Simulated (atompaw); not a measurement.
**A PAW (atompaw) potential for W, from input to tests**

Do these settings give a usable potential? It is generated, then checked for scattering, ghosts and hardness.

The numbers are computed with atompaw 4.2.0.5 (PBEsol, scalar-relativistic, spin-unpolarised reference atom).

### Step 1. The design

Typed settings, in words:

* element: tungsten (W, Z = 74)
* type: PAW
* frozen core: [Kr] 4d10 4f14 5s2
* valence charge: 12
* reference configuration: 5p6 5d4 6s2 6p0
* partial waves: 6s (bound): rc 3.00 bohr; 6s channel at 3.6 Ry: rc 3.00 bohr; 5p (bound): rc 1.75 bohr; 6p (bound, empty): rc 2.20 bohr; 5d (bound): rc 1.60 bohr; 5d channel at 0.3 Ry: rc 3.00 bohr
* local potential: bessel scheme, radius 2.25 bohr
* core correction: smooth core density matched at 1.80 bohr
* augmentation charge: sinc compensation charge, radius 1.38 bohr; PAW radius 3.00 bohr; waves and projectors: custom polynom2 7 10 vanderbiltortho

The outer shells as boxes (Hund's rule for the drawing; the calculation is spin-unpolarised):

```
[Kr] core
4d [↑↓][↑↓][↑↓][↑↓][↑↓]
4f [↑↓][↑↓][↑↓][↑↓][↑↓][↑↓][↑↓]
5s [↑↓]
5p [↑↓][↑↓][↑↓]
5d [↑ ][↑ ][↑ ][↑ ][  ]
6s [↑↓]
6p [  ][  ][  ]
```

An earlier all-electron run gives the scale for the radii.

All-electron outer shells of the reference configuration (PBEsol, scalar-relativistic, ld1.x):

| shell | level (eV) | outermost node (bohr) | outermost maximum (bohr) |
| --- | --- | --- | --- |
| 5s | -79.11 | 0.53 | 0.96 |
| 5p | -43.22 | 0.57 | 1.09 |
| 4f | -33.24 | – | 0.43 |
| 6s | -5.75 | 1.28 | 2.64 |
| 5d | -4.51 | 0.63 | 1.49 |
| 6p | -1.33 | 1.54 | 3.70 |

### Step 2. Generating the potential

Input file W.input:

```
W 74
GGA-PBESOL scalarrelativistic loggrid 2001 logderivrange -5 5 251
6 6 5 4 0 0
6 1 0
5 2 4
0 0 0
c
c
c
c
c
v
c
c
c
v
v
c
c
v
c
2
3.00 1.38 2.25 1.80
y
3.6
n
n
y
0.3
n
custom polynom2 7 10 vanderbiltortho sinc
bessel
3.00
3.00
1.75
2.20
1.60
3.00
PWSCFOUT
UPFDX 0.0125d0 UPFXMIN -7.d0 UPFZMESH 74.d0
END
```

Command:

```
$ atompaw < W.input > W.log
```

What the program wrote to the file W (summary file):

```text
 Completed calculations for W (AE)

 Exchange-correlation type: GGA, Perdew-Burke-Ernzerhof modified (PBEsol)

 Radial integration grid is logarithmic 
 r0 =   9.2376146E-05 h =   6.8358348E-03   n =      2001 rmax =   8.0000000E+01

 Scalar relativistic calculation

 AEatom converged in  40 iterations
   nz     =  74.00
   delta  =       4.402456695013E-15

 All Electron Orbital energies:         
  n  l      occupancy      energy
  1  0      2.0000000E+00 -5.1061409E+03
  2  0      2.0000000E+00 -8.8132707E+02
  3  0      2.0000000E+00 -2.0295870E+02
  4  0      2.0000000E+00 -4.1845828E+01
  5  0      2.0000000E+00 -5.8143267E+00
  6  0      2.0000000E+00 -4.2233549E-01
  2  1      6.0000000E+00 -7.7079195E+02
  3  1      6.0000000E+00 -1.7023225E+02
  4  1      6.0000000E+00 -3.1111192E+01
  5  1      6.0000000E+00 -3.1767309E+00
  6  1      0.0000000E+00 -9.7872870E-02
  3  2      1.0000000E+01 -1.3259231E+02
  4  2      1.0000000E+01 -1.7512287E+01
  5  2      4.0000000E+00 -3.3162951E-01
  4  3      1.4000000E+01 -2.4429680E+00

 Total energy
   Total                    :   -32275.53435874489514

 ---
 Completed calculations for W (SC)

 Exchange-correlation type: GGA, Perdew-Burke-Ernzerhof modified (PBEsol)

 Radial integration grid is logarithmic 
 r0 =   9.2376146E-05 h =   6.8358348E-03   n =      2001 rmax =   8.0000000E+01

 Scalar relativistic calculation

 SCatom converged in   5 iterations
   nz     =  74.00
   delta  =       7.834076535759E-17

 Valence Electron Orbital energies:         
  n  l      occupancy      energy
   6  0      2.0000000E+00 -4.2233549E-01
   5  1      6.0000000E+00 -3.1767309E+00
   6  1      0.0000000E+00 -9.7872870E-02
   5  2      4.0000000E+00 -3.3162951E-01

 Total energy
   Total                    :   -32275.53435870541580
   Valence                  :     -710.12920539034963

 PAW parameters: 
       lmax =            2
         rc =    3.0065594024247702     
        irc =         1521
   rc_shape =    1.3886211019970511     
    rc_vloc =    2.2561979879152894     
    rc_core =    1.8005428120772022     
   Vloc: truncated form - Vps(r)=A.sin(qr)/r for r<rc
   Projector type: improved polynomial pseudization + Vanderbilt ortho.
   Sinc^2 compensation charge shape zeroed at   1.3886E+00

 Number of basis functions     6
 No.   n  nodes  l      Energy         Cp coeff         Occ
  1    6    5    0   -0.4223355E+00  0.2099899E+01  0.2000000E+01
  2  999    6    0    0.3600000E+01  0.6168195E+00  0.0000000E+00
  3    5    3    1   -0.3176731E+01 -0.5709791E-01  0.6000000E+01
  4    6    4    1   -0.9787287E-01  0.4075633E+02  0.0000000E+00
  5    5    2    2   -0.3316295E+00  0.4784715E+01  0.4000000E+01
  6  999    3    2    0.3000000E+00  0.1680567E+02  0.0000000E+00

 Eigenvalues of overlap operator (in the basis of projectors):
    1        2.37205675E-01
    2        8.16953902E-01
    3        1.66602923E+00
    4        6.16197887E+00
    5        3.52342411E+02
    6        6.26672101E+07

 Orbital leakage outside PAW augmentation regions
   orb  is_core?  %out_of_sphere
   1 0    T           0.00
   2 0    T           0.00
   3 0    T           0.00
   4 0    T           0.00
   5 0    T           0.02
   6 0    F          49.98
   2 1    T           0.00
   3 1    T           0.00
   4 1    T           0.00
   5 1    F           0.23
   6 1    F          83.53
   3 2    T           0.00
   4 2    T           0.00
   5 2    F          14.87
   4 3    T           0.01

 Summary of PAW energies
   Total valence energy     :   -710.12920994120941
   Smooth energy            :    127.60926588393605
   One center               :   -837.73847582514543
   Smooth kinetic           :     31.39637226565485
   Vloc energy              :     36.64937977260824
   Smooth exch-corr         :    -13.20403975057773
   One-center xc            :   -622.66630108238235
```

Wall time 25 s (1 thread of Intel Xeon Platinum 8259CL at 2.50GHz, shared host).

Partial waves on a coarse radial grid (AE all-electron, PS pseudo):

```csv
r (bohr),5d AE,5d PS,6s AE,6s PS
0.115,0.2153,0.0016,-0.0888,0.0267
0.231,-0.0636,0.0127,0.0147,0.0538
0.346,-0.3084,0.0402,0.1866,0.0811
0.462,-0.2817,0.0884,0.0896,0.1092
0.577,-0.1038,0.1570,-0.0966,0.1378
0.692,0.1113,0.2435,-0.2385,0.1672
0.808,0.3091,0.3428,-0.2983,0.1979
0.923,0.4664,0.4445,-0.2837,0.2293
1.038,0.5824,0.5392,-0.2174,0.2619
1.154,0.6619,0.6197,-0.1202,0.2956
1.269,0.7103,0.6813,-0.0107,0.3300
1.385,0.7350,0.7231,0.1009,0.3652
1.500,0.7417,0.7403,0.2053,0.4005
1.615,0.7353,0.7353,0.2994,0.4357
1.731,0.7196,0.7196,0.3817,0.4706
1.846,0.6977,0.6977,0.4504,0.5038
1.962,0.6714,0.6714,0.5071,0.5353
2.077,0.6429,0.6429,0.5515,0.5637
2.192,0.6131,0.6131,0.5854,0.5883
2.308,0.5825,0.5825,0.6099,0.6087
2.423,0.5523,0.5523,0.6260,0.6237
2.538,0.5225,0.5225,0.6350,0.6331
2.654,0.4933,0.4933,0.6378,0.6368
2.769,0.4653,0.4653,0.6353,0.6350
2.885,0.4380,0.4380,0.6284,0.6284
3.000,0.4122,0.4122,0.6179,0.6179
```

### Step 3. Does it scatter like the atom?

Taken from the files of the generation run. The phase is arctan(r·u′/u) with u = r·R, unwrapped, with energies in Ry. A pole is an energy at which the radial function vanishes at the test radius. The pseudo phase is shifted by a multiple of π to meet the all-electron one at the reference energy. Levels narrower than the energy grid can be missing from the poles. The last column is the largest difference on the grid between −1 and +1 Ry.

| channel | radius (bohr) | reference (Ry) | poles AE | poles PS | window around the reference with phases within 0.05 rad (Ry) | largest difference near zero (rad) |
| --- | --- | --- | --- | --- | --- | --- |
| s | 3.01 | -0.42 | 1.02 | 0.99, 4.32 | below 3.9 | 0.005 |
| p | 3.01 | -0.10 | -3.15, 2.32 | -3.15, 2.33 | the whole range | 0.000 |
| d | 3.01 | -0.33 | 0.00, 4.62 | -0.00, 2.66 | below 1.1 | 0.025 |

Phases (rad) along the scan:

```csv
E (Ry),d AE,d PS,p AE,p PS
-5.00,1.421,1.410,1.411,1.411
-4.52,1.412,1.402,1.400,1.400
-4.04,1.403,1.392,1.385,1.385
-3.56,1.391,1.380,1.357,1.357
-3.08,1.377,1.366,-1.691,-1.691
-2.60,1.358,1.347,-1.777,-1.777
-2.12,1.331,1.321,-1.812,-1.812
-1.64,1.289,1.279,-1.856,-1.855
-1.16,1.204,1.195,-1.922,-1.922
-0.68,0.863,0.855,-2.046,-2.046
-0.20,-1.366,-1.366,-2.361,-2.361
0.28,-1.698,-1.698,-3.382,-3.382
0.76,-1.841,-1.847,-4.252,-4.251
1.24,-2.033,-2.128,-4.516,-4.515
1.72,-2.547,-3.784,-4.630,-4.630
2.20,-3.798,-4.560,-4.699,-4.698
2.68,-4.345,-4.716,-4.750,-4.749
3.16,-4.525,-4.792,-4.796,-4.794
3.64,-4.613,-4.846,-4.847,-4.844
4.12,-4.669,-4.894,-4.914,-4.908
4.60,-4.711,-4.943,-5.029,-5.013
```

### Step 4. Cutoff and ghost test in a Bessel basis

A separate test, outside the generator: the pseudo-atom's Hamiltonian at the reference potential is diagonalised in spherical Bessel functions j_l(qr) that vanish at 20 bohr, with q² up to the cutoff.

All-electron valence levels (Ry): 6s -0.4223, 5p -3.1767, 6p -0.0979, 5d -0.3316. The lowest levels of each channel (Ry) by cutoff; the last column sums, over occupied levels, occupation times the distance from the level at 400 Ry. A positive value at high cutoff is not a bound level.

```csv
cutoff (Ry),s #1,p #1,p #2,d #1,f #1,Σ f·Δε (mRy)
8,-0.4217,-1.9581,-0.0855,0.0590,0.1100,8875.6
12,-0.4222,-2.9927,-0.0975,-0.2163,0.1100,1565.7
21,-0.4223,-3.1754,-0.0978,-0.3279,0.1100,22.8
25,-0.4223,-3.1765,-0.0979,-0.3306,0.1100,5.5
30,-0.4223,-3.1765,-0.0979,-0.3310,0.1100,3.6
45,-0.4223,-3.1766,-0.0979,-0.3312,0.1100,2.3
55,-0.4223,-3.1766,-0.0979,-0.3313,0.1100,2.0
80,-0.4223,-3.1766,-0.0979,-0.3314,0.1100,1.5
100,-0.4223,-3.1767,-0.0979,-0.3314,0.1100,1.3
140,-0.4223,-3.1767,-0.0979,-0.3315,0.1100,0.7
180,-0.4223,-3.1767,-0.0979,-0.3315,0.1100,0.4
400,-0.4223,-3.1767,-0.0979,-0.3316,0.1100,0.0
```

The sum stays within 10 mRy from 25 Ry and within 1 mRy from 140 Ry. The sum leaves out empty levels, which can need more. Ghost test: no level below the all-electron spectrum of its channel (s, p, d, f tested).

### Step 5. What came out

| quantity | value |
| --- | --- |
| cutoffs for 10 and 1 mRy, occupied levels | 25 Ry and 140 Ry |
| bound ghosts | none found |
| largest phase difference near zero energy, channels read | 0.025 rad |
| lowest eigenvalue of the overlap (Bessel basis) | 0.172 (d) |
| share of valence orbitals outside the PAW sphere | 6s 50 %, 5p 0 %, 6p 84 %, 5d 15 % |
| UPF file | written |

What this shows: It counts as soft on the atom, with 25 Ry needed at the looser tolerance. The tighter tolerance needs 140 Ry, and converged work needs a cutoff nearer that. The Bessel-basis test finds no level below the valence levels. Near zero energy the phases of the channels with partial waves agree within 0.025 rad. These are tests on the free atom; a crystal test is still owed.
